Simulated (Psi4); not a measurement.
**M06-L/6-31G(d) (spherical functions, sweep point 3) run of SiH3Br (SiBrH3)**

Aim: the vertical ionisation energy of SiH3Br (SiBrH3) at M06-L/6-31G* (spherical functions, sweep point 3), from 2 runs. The job is set up through a Python script.

The calculation is run with Psi4 1.11.

4 further runs of the same task are left out: 2 that didn't finish, 2 set aside as unsound or not needed.

### 1 The system as given

SiH3Br: 5 atoms, total charge 0, spin state singlet. SMILES: `[H][Si]([H])([H])Br`. The shape is that of a GFN2-xTB optimisation.

Bond lengths: Si1–Br2 2.210 Å, Si1–H3 1.454 Å, Si1–H4 1.454 Å, Si1–H5 1.453 Å. Angles: Br2–Si1–H3 105.6°, Br2–Si1–H4 105.6°, Br2–Si1–H5 105.7°, H3–Si1–H4 113.0°, H3–Si1–H5 113.0°, H4–Si1–H5 113.0°.

### 2 A single-point energy at M06-L/6-31G(d) (spherical functions, sweep point 3)

Input file brh3si.py:

```python
import psi4

psi4.set_memory(1600000000)
psi4.set_num_threads(1)
psi4.set_output_file('psi4.out', False)

molecule = psi4.geometry("""
Si    -0.001670     0.001880    -0.207420
Br     0.013160    -0.019750     2.002820
H      1.396060     0.010900    -0.606440
H     -0.707900     1.215780    -0.582090
H     -0.699650    -1.208820    -0.606880
symmetry c1
""")

psi4.set_options(dict(basis='6-31G*', puream=True, scf_type='pk', dft_radial_points=99, dft_spherical_points=590))

energy_value, wavefunction = psi4.energy("M06-L", return_wfn=True)
print(f'M06-L energy: {energy_value:.10f} Eh')
```

On the command line:

```console
python brh3si.py
```

psi4.out, cut to the lines that bear on the results:

```text
[...]
  Running in c1 symmetry.
[...]
  Nuclear repulsion =  152.061548320894701
[...]
  Multiplicity = 1
[...]
  Nalpha       = 26
  Nbeta        = 26
[...]
    Number of basis functions: 56
[...]
   @RKS iter   1: -2864.73737304347969   -1.33640e+00   2.65789e-02 ADIIS/DIIS
[...]
   @RKS iter   8: -2865.05222150230702   -7.94216e-09   5.07205e-07 DIIS
[...]
    Orbital Energies [Eh]
    ---------------------
    Doubly Occupied:
       1A   -482.097741     2A    -65.851440     3A    -62.394172
       4A    -56.102905     5A    -56.100372     6A    -56.100371
       7A     -8.709254     8A     -6.479739     9A     -6.469843
      10A     -6.469840    11A     -5.275422    12A     -3.587230
      13A     -3.582598    14A     -3.582598    15A     -2.530564
      16A     -2.528160    17A     -2.528158    18A     -2.520641
      19A     -2.520640    20A     -0.734294    21A     -0.521960
      22A     -0.361197    23A     -0.361159    24A     -0.339906
      25A     -0.264909    26A     -0.264876
[...]
  @RKS Final Energy: -2865.05222150230702
   => Energetics <=
    Nuclear Repulsion Energy =            152.0615483208947012
    One-Electron Energy =               -4288.2286953926723072
    Two-Electron Energy =                1384.4372441821624307
    DFT Exchange-Correlation Energy =    -113.3223186126920012
    Empirical Dispersion Energy =           0.0000000000000000
    VV10 Nonlocal Energy =                  0.0000000000000000
    Total Energy =                      -2865.0522215023070203
[...]
 Multipole Moments:
 ------------------------------------------------------------------------------------
     Multipole            Electronic (a.u.)      Nuclear  (a.u.)        Total (a.u.)
 ------------------------------------------------------------------------------------
 L = 1.  Multiply by 2.5417464519 to convert [e a0] to [Debye]
 Dipole X            :          0.0664453           -0.0718286           -0.0053833
 Dipole Y            :         -0.1006084            0.1075018            0.0068934
 Dipole Z            :         10.1784588          -10.9102759           -0.7318171
 Magnitude           :                                                    0.7318694
[...]
```

On the terminal:

```text
M06-L energy: -2865.0522215023 Eh
```

Run time: 6.6 s. Hardware: 1 thread of Intel Xeon 6975P-C (Granite Rapids), shared host; peak memory 1.1 GiB.

### 3 The doublet cation

Input file run.py:

```python
import psi4

psi4.set_memory(1600000000)
psi4.set_num_threads(1)
psi4.set_output_file('run.log', False)

mol = psi4.geometry("""
1 2
Si    -0.001670     0.001880    -0.207420
Br     0.013160    -0.019750     2.002820
H      1.396060     0.010900    -0.606440
H     -0.707900     1.215780    -0.582090
H     -0.699650    -1.208820    -0.606880
symmetry c1
""")

options = {'basis': '6-31G*', 'reference': 'uks', 'puream': True, 'scf_type': 'pk', 'dft_radial_points': 99, 'dft_spherical_points': 590, 'maxiter': 150}
psi4.set_options(options)

e_tot = psi4.energy("m06-l", molecule=mol)
print(f'm06-l energy: {e_tot:.10f} Eh')
for k, v in sorted(psi4.core.scalar_variables().items()):
    print(f'{k:45s} {v:18.10f}')
```

On the command line:

```console
python run.py
```

run.log, cut to the lines that bear on the results:

```text
[...]
  Running in c1 symmetry.
[...]
  Nuclear repulsion =  152.061548320894701
[...]
  Multiplicity = 2
[...]
  Nalpha       = 26
  Nbeta        = 25
[...]
    Number of basis functions: 56
[...]
   @UKS iter   1: -2864.43452193887379   -1.03355e+00   2.51654e-02 DIIS/ADIIS
[...]
   @UKS iter  20: -2864.66538270344063   -5.41377e-09   1.43476e-07 DIIS
[...]
   @S^2 Observed:                7.534831310E-01
[...]
    Orbital Energies [Eh]
    ---------------------
    Alpha Occupied:
       1A   -482.416989     2A    -66.078280     3A    -62.711980
       4A    -56.423322     5A    -56.419417     6A    -56.416751
       7A     -9.026877     8A     -6.800407     9A     -6.791490
      10A     -6.781246    11A     -5.504764    12A     -3.817740
      13A     -3.812104    14A     -3.810311    15A     -2.852219
      16A     -2.851387    17A     -2.843593    18A     -2.837018
      19A     -2.835654    20A     -1.045686    21A     -0.758879
      22A     -0.618578    23A     -0.607587    24A     -0.587887
      25A     -0.562568    26A     -0.532412
    Alpha Virtual:
[...]
  @UKS Final Energy: -2864.66538270344063
   => Energetics <=
    Nuclear Repulsion Energy =            152.0615483208947012
    One-Electron Energy =               -4273.4293926188838668
    Two-Electron Energy =                1369.7256477445512246
    DFT Exchange-Correlation Energy =    -113.0231861500026724
    Empirical Dispersion Energy =           0.0000000000000000
    VV10 Nonlocal Energy =                  0.0000000000000000
    Total Energy =                      -2864.6653827034406277
[...]
 Multipole Moments:
 ------------------------------------------------------------------------------------
     Multipole            Electronic (a.u.)      Nuclear  (a.u.)        Total (a.u.)
 ------------------------------------------------------------------------------------
 L = 1.  Multiply by 2.5417464519 to convert [e a0] to [Debye]
 Dipole X            :          0.1894037           -0.0718286            0.1175750
 Dipole Y            :         -0.0913903            0.1075018            0.0161115
 Dipole Z            :          9.7623261          -10.9102759           -1.1479497
 Magnitude           :                                                    1.1540676
[...]
```

Standard output:

```text
m06-l energy: -2864.6653827034 Eh
CURRENT ENERGY                                  -2864.6653827034
CURRENT REFERENCE ENERGY                        -2864.6653827034
DD SOLVATION ENERGY                                 0.0000000000
DFT FUNCTIONAL TOTAL ENERGY                     -2864.6653827034
DFT TOTAL ENERGY                                -2864.6653827034
DFT VV10 ENERGY                                     0.0000000000
DFT XC ENERGY                                    -113.0231861500
GRID ELECTRONS ALPHA                               26.0000002177
GRID ELECTRONS BETA                                25.0000002218
GRID ELECTRONS TOTAL                               51.0000004395
NUCLEAR REPULSION ENERGY                          152.0615483209
ONE-ELECTRON ENERGY                             -4273.4293926189
PCM POLARIZATION ENERGY                             0.0000000000
PE ENERGY                                           0.0000000000
SCF ITERATION ENERGY                            -2864.6653827034
SCF ITERATIONS                                     20.0000000000
SCF TOTAL ENERGY                                -2864.6653827034
TWO-ELECTRON ENERGY                              1369.7256477446
XC GRID RADIAL POINTS                              99.0000000000
XC GRID SPHERICAL POINTS                          590.0000000000
XC GRID TOTAL POINTS                           276497.0000000000
```

Run time: 16 s. Hardware: 1 thread of Intel Xeon 6975P-C (Granite Rapids), shared host; peak memory 1.1 GiB.

### 4 What came out

Level: M06-L/6-31G* (spherical functions, sweep point 3).

| quantity | value |
| --- | --- |
| singlet SiH3Br: total energy | -2865.05222 Eh |
| singlet SiH3Br: dipole moment | 1.86 D |
| singlet SiH3Br: HOMO energy | -7.21 eV |
| singlet SiH3Br: LUMO energy | -0.54 eV |
| singlet SiH3Br: HOMO–LUMO gap | 6.66 eV |
| doublet cation: total energy | -2864.66538 Eh |
| doublet cation: HOMO energy (highest over α and β) | -14.17 eV |
| doublet cation: LUMO energy (lowest over α and β) | -13.84 eV |
| doublet cation: ⟨S²⟩ | 0.753 |
| vertical ionisation energy (to the doublet cation) | 10.526 eV |

The vertical ionisation energy comes to 10.53 eV (1016 kJ/mol). The negative HOMO energy of the first species, 7.21 eV, lies 3.32 eV below that difference.
